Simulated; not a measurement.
# MnCo: what a guessed cell relaxes into, part 2 of 2

Aim: relax a trial structure of MnCo and see where it ends.

DFT PBE, scalar-relativistic, plane waves, PAW. Earlier steps stand in the parts before.

## Step 4: Full relaxation

The end of the coarse run is made exact in the group found at a tolerance of 0.06 Å and reduced to its primitive cell.

Contents of input.yaml:

```yaml
crystal:
  lattice:
    - [0.0, 2.326280656, 2.326280656]
    - [2.326280656, 0.0, 2.326280656]
    - [2.326280656, 2.326280656, 0.0]
  atoms:
    - { symbol: Mn, position: [0.5, 0.5, 0.5], spin: 2.54 }
    - { symbol: Co, position: [0.0, 0.0, 0.0], spin: 0.2 }
basis:
  ecutwfc: 420
kpoints:
  mp_grid: { grid: [20, 20, 20] }
hamiltonian:
  xc: pbe
scf:
  occupations: { method: gaussian, width: 0.1 }
output:
  forces: true
  stress: true
  eigenvalues: true
  populations: true
magnetization:
  spin_polarized: true
relax:
  adjacent_minimum: "off"
  f_tol: 0.01
  max_steps: 80
  cell: { stress_tol: 0.05 }
```

Launch:

```sh
> dft run input.yaml --threads 1 --pin off --max-ram 2560MiB --backend cpu --events-out ev --progress --plain --runs-dir out
```

The log of the run:

```text
Warning: RAYON_NUM_THREADS=1 ignored (pool sized by the plan → 1); use --threads N
Engine: dft, x86_64-unknown-linux-gnu
Pseudopotentials: kind: paw
Pseudopotential: Mn, paw, valence charge 15, recommended cutoff 420 eV (normal), Mn.paw
Pseudopotential: Co, paw, valence charge 17, recommended cutoff 420 eV (normal), Co.paw
Functional definition: PBE
  parameter kappa = 0.804
  parameter beta = 0.06672455060314922
  exchange = pbe_x(kappa = kappa, mu = beta*pi^2/3)
  correlation = pbe_c(beta = beta)
Crystal: 2 atoms, lattice volume = 25.178 Å³
Basis set: ecut = 420 eV, 531 PW (Γ), exchange–correlation on 48×48×48 points (8 copies of the dense FFT grid, shifted against one another)
Bands: 22, of which v1, the nominal top of the filled ones, is band 16 counted from 1 (15 counted from 0)
Symmetry: 48 space group operations
Space group: Fm-3m (ITA 225), of the structure as read, at distance tolerance 2.9e-5 Å
Magnetic group: BNS 225.116 (UNI 1618), of the structure as read, at distance tolerance 2.9e-5 Å
k-points: 256 of 8000
Non-local potential: Mn, projectors of the file, l = 0: 3, l = 1: 2, l = 2: 3, l = 3: 1
Non-local potential: Co, projectors of the file, l = 0: 3, l = 1: 2, l = 2: 3, l = 3: 1
PAW form: soft (Blöchl's): semilocal exchange-correlation on the pseudo side does not see the compensation charge
PAW one-centre angular grid: Mn, 590 points (default); XC on 64 Gauss nodes
PAW one-centre angular grid: Co, 590 points (default); XC on 64 Gauss nodes
Initial density: superposition of atomic densities (chi_scale 0.1, normalization cell)
Starting moments: Σ|m| = 2.74 μB on 2 of 2 sites
Initial wavefunctions: pseudopotential atomic-orbital guess
Functional: x = pbe(κ = 0.804, μ = 0.2195149727645171), c = pbe(β = 0.06672455060314922)
SCF iter   1: F=—  HF=-9021.827981 eV  |F-HF|=—  |Δ(HF+E_count)|=         —  Δρ=4.47e-2 (↑4.47e-2 ↓4.38e-2)  dr2=1.29e0  dr2_m=3.83e-2  M=2.480 μB ∫|m|=2.510 μB  β_m=0.30  ethr=3.10e-3  ⟨swp⟩=4.1  Hψ=40945  notcnv=0
Mixer restart at iter 1: flushing history
preconditioner: auto → Kerker (q_TF=auto, 2.840 Å⁻¹)  [metal: Δε(μ)=0.001 eV  Ē_g=6.272 eV  σ=0.100 eV  W_gap=0.00  n_scr=14 (ndim 8)  ℏωp=29.6 eV  f_vac=0.000  D(μ)=3.60/eV (n_scr^D=58)]
spin=Collinear: Kerker preconditioning applied to the charge; magnetization (m = ρ↑ − ρ↓) channel mixes plain (no charge-response kernel on spin).
SCF iter   2: F=—  HF=-9021.698967 eV  |F-HF|=—  |Δ(HF+E_count)|=   1.29e-1  Δρ=2.31e-2 (↑9.11e-3 ↓2.31e-2)  dr2=1.65e-1  dr2_m=2.97e-2  M=2.560 μB ∫|m|=2.599 μB  β_m=0.35  ethr=3.10e-3  ⟨swp⟩=2.3  Hψ=18224  notcnv=0  defer=681
SCF iter   3: F=—  HF=-9022.464857 eV  |F-HF|=—  |Δ(HF+E_count)|=         —  Δρ=2.06e-2 (↑2.06e-2 ↓1.60e-2)  dr2=7.50e-2  dr2_m=5.48e-2  M=2.679 μB ∫|m|=2.735 μB  β_m=0.35  ethr=5.17e-4  ⟨swp⟩=2.5  Hψ=16336  notcnv=0  defer=682
Mixer restart at iter 3: flushing history
SCF iter   4: F=—  HF=-9022.883861 eV  |F-HF|=—  |Δ(HF+E_count)|=   4.19e-1  Δρ=2.02e-2 (↑2.02e-2 ↓1.11e-2)  dr2=7.00e-2  dr2_m=4.17e-2  M=2.737 μB ∫|m|=2.797 μB  β_m=0.67  ethr=2.34e-4  ⟨swp⟩=2.5  Hψ=18652  notcnv=0  defer=666
SCF iter   5: F=—  HF=-9023.349150 eV  |F-HF|=—  |Δ(HF+E_count)|=   4.65e-1  Δρ=1.12e-2 (↑1.12e-2 ↓6.95e-3)  dr2=2.63e-2  dr2_m=1.45e-2  M=2.838 μB ∫|m|=2.907 μB  β_m=0.84  ethr=2.19e-4  ⟨swp⟩=2.5  Hψ=21212  notcnv=0  defer=666
SCF iter   6: F=—  HF=-9023.364165 eV  |F-HF|=—  |Δ(HF+E_count)|=   1.50e-2  Δρ=1.09e-2 (↑1.09e-2 ↓6.26e-3)  dr2=2.37e-2  dr2_m=1.16e-2  M=2.877 μB ∫|m|=2.950 μB  β_m=0.87  ethr=8.21e-5  ⟨swp⟩=2.2  Hψ=17490  notcnv=0  defer=639
SCF iter   7: F=—  HF=-9023.362625 eV  |F-HF|=—  |Δ(HF+E_count)|=   1.54e-3  Δρ=2.96e-3 (↑2.96e-3 ↓8.68e-4)  dr2=1.49e-3  dr2_m=6.15e-4  M=2.839 μB ∫|m|=2.915 μB  β_m=0.84  ethr=7.39e-5  ⟨swp⟩=2.0  Hψ=17945  notcnv=0  defer=638
SCF iter   8: F=—  HF=-9023.362992 eV  |F-HF|=—  |Δ(HF+E_count)|=   3.67e-4  Δρ=1.27e-3 (↑1.08e-3 ↓1.27e-3)  dr2=5.92e-4  dr2_m=1.13e-4  M=2.840 μB ∫|m|=2.918 μB  β_m=0.71  ethr=4.66e-6  ⟨swp⟩=2.0  Hψ=17741  notcnv=0  defer=636
SCF iter   9: F=—  HF=-9023.362766 eV  |F-HF|=—  |Δ(HF+E_count)|=   2.25e-4  Δρ=1.11e-3 (↑1.11e-3 ↓3.36e-4)  dr2=2.74e-4  dr2_m=4.17e-5  M=2.845 μB ∫|m|=2.922 μB  β_m=0.86  ethr=1.85e-6  ⟨swp⟩=2.1  Hψ=19199  notcnv=0  defer=636
SCF iter  10: F=—  HF=-9023.362827 eV  |F-HF|=—  |Δ(HF+E_count)|=   6.04e-5  Δρ=5.96e-4 (↑5.96e-4 ↓5.28e-4)  dr2=2.20e-4  dr2_m=4.17e-7  M=2.843 μB ∫|m|=2.920 μB  β_m=0.93  ethr=8.57e-7  ⟨swp⟩=2.3  Hψ=15068  notcnv=0  defer=636
SCF iter  11: F=—  HF=-9023.362829 eV  |F-HF|=—  |Δ(HF+E_count)|=   1.86e-6  Δρ=1.47e-4 (↑1.02e-4 ↓1.47e-4)  dr2=1.06e-5  dr2_m=3.36e-7  M=2.845 μB ∫|m|=2.923 μB  β_m=0.96  ethr=6.86e-7  ⟨swp⟩=2.1  Hψ=13784  notcnv=0  defer=636
SCF iter  12: F=—  HF=-9023.362828 eV  |F-HF|=—  |Δ(HF+E_count)|=   3.04e-7  Δρ=4.31e-5 (↑4.31e-5 ↓1.83e-5)  dr2=1.66e-7  dr2_m=1.87e-7  M=2.845 μB ∫|m|=2.923 μB  β_m=0.98  ethr=3.31e-8  ⟨swp⟩=2.2  Hψ=15726  notcnv=0  defer=636
SCF iter  13: F=—  HF=-9023.362828 eV  |F-HF|=—  |Δ(HF+E_count)|=   6.91e-9  Δρ=7.31e-6 (↑7.31e-6 ↓5.69e-6)  dr2=4.13e-8  dr2_m=1.68e-9  M=2.845 μB ∫|m|=2.923 μB  β_m=0.99  ethr=5.17e-10  ⟨swp⟩=2.4  Hψ=17729  notcnv=0  defer=636
SCF iter  14: F=-9023.362828 eV  HF=-9023.362828 eV  |F-HF|=1.75e-8  |Δ(HF+E_count)|=   2.94e-9  Δρ=7.43e-6 (↑7.43e-6 ↓5.65e-6)  dr2=2.38e-8  dr2_m=1.36e-9  M=2.845 μB ∫|m|=2.923 μB  ethr=1.29e-10  ⟨swp⟩=5.0  Hψ=39636  notcnv=0
SCF 1 converged in 14 iterations: F = -9023.362828 eV  dr2 = 2.38e-8
relax step   1: F+E_penalty+E_count = -9023.36282829 eV  Δ(F+E_penalty+E_count) = +0.000e0 eV  max|allowed force component| = 3.432e-29 eV/Å  Δτ_max = 0.0000 Å  P = +1.272 GPa  Ω = 25.178 Å³  (14 SCF iters, dr2 threshold 1.00e-7 eV, accepted)
[... 17 lines left out ...]
relax step   2: F+E_penalty+E_count = -9023.36344233 eV  Δ(F+E_penalty+E_count) = -6.140e-4 eV  max|allowed force component| = 1.735e-29 eV/Å  Δτ_max = 0.0000 Å  P = +0.762 GPa  Ω = 25.285 Å³  energy of the carried Pulay correction = -6.569e-5 eV  (10 SCF iters, dr2 threshold 2.00e-7 eV, accepted)
[... 15 lines left out ...]
relax step   3: F+E_penalty+E_count = -9023.36373713 eV  Δ(F+E_penalty+E_count) = -2.948e-4 eV  max|allowed force component| = 1.979e-29 eV/Å  Δτ_max = 0.0000 Å  P = +0.023 GPa  Ω = 25.447 Å³  energy of the carried Pulay correction = -1.643e-4 eV  (11 SCF iters, dr2 threshold 2.00e-7 eV, accepted)
[... 15 lines left out ...]
relax step   4: F+E_penalty+E_count = -9023.36390098 eV  Δ(F+E_penalty+E_count) = -1.639e-4 eV  max|allowed force component| = 2.367e-29 eV/Å  Δτ_max = 0.0000 Å  P = +0.029 GPa  Ω = 25.447 Å³  stress off target by 2.94e-2 GPa  SCF on the basis re-selected at this cell (its energy is not comparable with the rows above)  (11 SCF iters)
basis re-selected at this cell: Δ(F+E_penalty+E_count) = -1.639e-4 eV, ΔP = +0.006 GPa vs the last step (what re-selecting the basis moved, of the pressure what is left beyond the Pulay correction that the steps carried, after the strain that the cell walked since its last selection, with what the two solves' SCF thresholds leave and, on support functions, any second-order correction that the steps lacked; it is no measure of the basis error at this ecutwfc). This SCF's stress stands 2.94e-2 GPa from its target on what of the cell is left free (relax.cell.stress_tol is 5.00e-2 GPa) and its largest allowed force component is 2.37e-29 eV/Å (relax.f_tol is 1.00e-2 eV/Å): within both
SCF converged after 11 iterations
Magnetization: 2.9235 μB (17.4617 up, 14.5383 down)
Absolute magnetization: 3.0022 μB (∫|ρ↑−ρ↓|, with the PAW one-centre terms)
Spin contamination: 0.0941 ħ² per cell (⟨S²⟩ above its minimum at these occupations)
Per-site moments (μB) at R_I (Å): [(2.422407988062174, 0.9629978656044366), (0.37842690663977235, 0.9629978656044366)]
Free energy (F): -9023.363901 eV
Harris-Foulkes:  -9023.363901 eV  (|F-HF|=1.09e-11)
Internal energy: -9023.345730 eV  (E = F + TS)
E sigma→0 (E₀):  -9023.354815 eV
Entropy (-TS):   -0.018171 eV (-9.086 meV/atom)
Fermi energy:    16.109407 eV
--- Per-component energies (eV) ---
  E_band       = -499.212079
  E_kinetic    = 762.368181
  E_local      = -4991.749840  (includes V_loc(G=0)·N_el)
  E_nonlocal   = 701.733791
  E_hartree    = 2087.773268
  E_xc         = -272.119766
  E_vxc        = -349.935278  (∫ρ·V_xc dr)
  E_paw        = -2820.394393  (= ΣΔE_a)
  E_vpaw       = -797.175500  (= ΣTr[D̂ρ^β])
  E_aug_tail   = 0.000124  (compensation charges beyond the density's cutoff)
  E_ewald      = -4490.957094
  E_smearing   = -0.018171  (= −TS)
  E_closure    = -0.000000  (closes the sum)
  Σ components = -9023.363901   (vs F -9023.363901, Δ=0.00e0)
--- Forces (eV/Å), atoms counted from 1 ---
  atom   1  Mn     0.00000000    -0.00000000    -0.00000000
  atom   2  Co    -0.00000000    -0.00000000     0.00000000
  max |Σ_I F_I| component: 4.52e-29 eV/Å
--- Stress (GPa, compression-positive) ---
        0.029382      -0.000000       0.000000
       -0.000000       0.029382      -0.000000
        0.000000      -0.000000       0.029382
  P = ⅓ Tr σ = 0.0294 GPa (0.294 kbar)
--- Band table (eV; the first three rows and the last of 512) ---
  k-point 0 ↑: bands = ["-78.7211", "-64.1878", "-42.0304", "-42.0304", "-42.0304", "-32.9250", "-32.9250", "-32.9250", "8.1440", "12.4335", "12.4335", "12.5595", "12.5595", "12.5595", "16.3811", "16.3811", "16.3811", "17.6787", "17.6787", "28.3460", "28.3460", "28.3460"]
  k-point 1 ↑: bands = ["-78.7211", "-64.1878", "-42.0306", "-42.0304", "-42.0304", "-32.9260", "-32.9253", "-32.9253", "8.2013", "12.4543", "12.4543", "12.5555", "12.5852", "12.5852", "16.3597", "16.3648", "16.3648", "17.6281", "17.6281", "27.8524", "28.3429", "28.3429"]
  k-point 2 ↑: bands = ["-78.7209", "-64.1876", "-42.0312", "-42.0304", "-42.0304", "-32.9288", "-32.9261", "-32.9261", "8.3719", "12.5165", "12.5165", "12.5450", "12.6617", "12.6617", "16.2974", "16.3157", "16.3157", "17.4804", "17.4804", "26.6691", "28.3380", "28.3380"]
  k-point 255 ↓: bands = ["-78.2419", "-61.4072", "-41.5795", "-41.5795", "-41.5713", "-30.2294", "-30.2294", "-30.2281", "13.3354", "13.3354", "13.6843", "13.9463", "14.9487", "15.7678", "16.1134", "17.3863", "17.3863", "17.8907", "19.4478", "19.4478", "21.9319", "22.1495"]
--- Relaxed structure (3 steps of the walk, 3 accepted, 1 SCFs on fresh bases) ---
  F+E_penalty+E_count = -9023.36390098 eV   max|allowed force component| = 2.367e-29 eV/Å   (the final SCF, on the basis selected at the relaxed cell)
  cell:  # Å, volume = 25.4469 Å³
    - [3.0269694482920363e-33, 2.3345402802531794, 2.3345402802531794]
    - [2.3345402802531794, 9.474207373665235e-34, 2.3345402802531794]
    - [2.3345402802531794, 2.3345402802531794, -2.7483162902430585e-33]
  atoms:
    - { symbol: Mn, position: [0.5, 0.5, 0.5] }
    - { symbol: Co, position: [-6.737475104959864e-38, 4.0424850604032654e-38, 7.411222622216907e-38] }
--- Löwdin populations: 2 sites ---
  site symbol       q [e]    m [muB]
     0     Mn     14.7557     2.6354
     1     Co     16.8870     0.3293
  spilling = 0.011166 (of n_electrons = 32.000000)
```

Wall time 70 s (1 thread of AMD EPYC 7R43 (Zen 3), shared host); peak memory 0.59 GiB.

The steps of the relaxation:

```
step  energy from step 1 (eV/cell)  largest force component (eV/Å)  pressure (GPa)  volume (Å³)
   1                        0.0000                          0.0000            1.27        25.18
   2                       -0.0006                          0.0000            0.76        25.28
   3                       -0.0009                          0.0000            0.02        25.45
   4                       -0.0011                          0.0000            0.03        25.45
```

Step 1 is the start. Step 4 repeats the geometry before it on a plane-wave basis chosen anew for that cell, so its energy need not be comparable with the rows above.

Lengths and angles in the start's conventional setting:

|  | before | after | change |
| --- | --- | --- | --- |
| a (Å) | 4.653 | 4.669 | +0.4 % |
| b (Å) | 4.653 | 4.669 | +0.4 % |
| c (Å) | 4.653 | 4.669 | +0.4 % |
| volume (Å³/atom) | 12.59 | 12.72 | +1.1 % |
| shortest distance (Å) | 2.326 | 2.335 | +0.4 % |
| space group (0.01 Å) | Fm-3m | Fm-3m | same |

The run keeps the 48 symmetry operations of the start, so it could not have lowered the symmetry.

Per atom:

```csv
atom,moment in the atom's sphere (μB),Löwdin electrons
Mn1,2.42,14.76
Co2,0.38,16.89
```

The Löwdin counts miss 0.36 of the 32 electrons, which the atomic orbitals do not span, so they are no charges.

## Step 5: Changed: mp_grid.grid [13, 13, 13], dispersion d4

Contents of input.yaml:

```yaml
crystal:
  lattice:
    - [0.0, 2.3345402803, 2.3345402803]
    - [2.3345402803, 0.0, 2.3345402803]
    - [2.3345402803, 2.3345402803, 0.0]
  atoms:
    - { symbol: Mn, position: [0.5, 0.5, 0.5], spin: 2.54 }
    - { symbol: Co, position: [0.0, 0.0, 0.0], spin: 0.2 }
basis:
  ecutwfc: 420
kpoints:
  mp_grid: { grid: [13, 13, 13] }
hamiltonian:
  xc: pbe
  dispersion: d4
scf:
  occupations: { method: gaussian, width: 0.1 }
output:
  forces: true
  eigenvalues: true
  stress: true
magnetization:
  spin_polarized: true
```

Launch:

```sh
> dft run input.yaml --threads 1 --pin off --max-ram 2560MiB --backend cpu --events-out ev --progress --plain --runs-dir out
```

The log of the run (excerpt; [...] marks lines left out):

```text
Warning: RAYON_NUM_THREADS=1 ignored (pool sized by the plan → 1); use --threads N
[...]
Pseudopotentials: kind: paw
Pseudopotential: Mn, paw, valence charge 15, recommended cutoff 420 eV (normal), Mn.paw
Pseudopotential: Co, paw, valence charge 17, recommended cutoff 420 eV (normal), Co.paw
Functional definition: PBE
[...]
Crystal: 2 atoms, lattice volume = 25.447 Å³
Basis set: ecut = 420 eV, 531 PW (Γ), exchange–correlation on 48×48×48 points (8 copies of the dense FFT grid, shifted against one another)
Bands: 22, of which v1, the nominal top of the filled ones, is band 16 counted from 1 (15 counted from 0)
Symmetry: 48 space group operations
Space group: Fm-3m (ITA 225), of the structure as read, at distance tolerance 2.9e-5 Å
Magnetic group: BNS 225.116 (UNI 1618), of the structure as read, at distance tolerance 2.9e-5 Å
k-points: 84 of 2197
[...]
Starting moments: Σ|m| = 2.74 μB on 2 of 2 sites
[...]
SCF converged after 14 iterations
Magnetization: 2.9220 μB (17.4610 up, 14.5390 down)
Absolute magnetization: 3.0009 μB (∫|ρ↑−ρ↓|, with the PAW one-centre terms)
Spin contamination: 0.0951 ħ² per cell (⟨S²⟩ above its minimum at these occupations)
Per-site moments (μB) at R_I (Å): [(2.4244105736463606, 0.96299786562375), (0.3748469807986152, 0.96299786562375)]
Free energy (F): -9024.069442 eV
[...]
E sigma→0 (E₀):  -9024.060227 eV
Entropy (-TS):   -0.018430 eV (-9.215 meV/atom)
Fermi energy:    16.106679 eV
[...]
--- Forces (eV/Å), atoms counted from 1 ---
  atom   1  Mn     0.00000000    -0.00000000     0.00000000
  atom   2  Co    -0.00000000     0.00000000    -0.00000000
[...]
--- Stress (GPa, compression-positive) ---
       -4.054408       0.000000      -0.000000
       -0.000000      -4.054408       0.000000
        0.000000       0.000000      -4.054408
  P = ⅓ Tr σ = -4.0544 GPa (-40.544 kbar)
--- Band table (eV; the first three rows and the last of 168) ---
[... band rows left out ...]
[...]
```

It took 18 s on 1 thread of AMD EPYC 7R43 (Zen 3), shared host; peak memory 0.62 GiB.

```csv
run,ending,energy change,pressure (GPa),gap (eV),abs. moment (μB),force (eV/Å),cycles,time
step 4,converged,0,0.0,0.00,3.00,0.00,-,70 s
variant,converged,-352.8 meV/atom (offset of the dispersion model),-4.1,0.00,3.00,0.00,14,18 s
```

Changing the k-point mesh and dispersion term moves the energy by -352.8 meV/atom, and the pressure goes from 0.0 to -4.1 GPa.

## Step 6: Results

What follows sums up all 2 parts. Changes of volume or cell count from the first structure of part 1.

```
                              quantity                                                                      value
symmetry at the end (tolerance 0.05 Å)                                                space group Fm-3m (No. 225)
                     conventional cell  a = 4.669 Å, b = 4.669 Å, c = 4.669 Å, α = 90.00°, β = 90.00°, γ = 90.00°
                                volume                                                              12.72 Å³/atom
              energy over the elements                                                              +0.83 eV/atom
                       gap on the mesh                                                               none (metal)
                          total moment                                                               2.92 μB/cell
```

In words: The space group Fm-3m (No. 225) is kept, and the volume per atom grows by 12.3 % from the first guess. The formation energy is positive, so the separate elements lie lower. No finished test with a distortion of lower symmetry is shown, so the end may be a saddle point. Other magnetic orders were not searched.
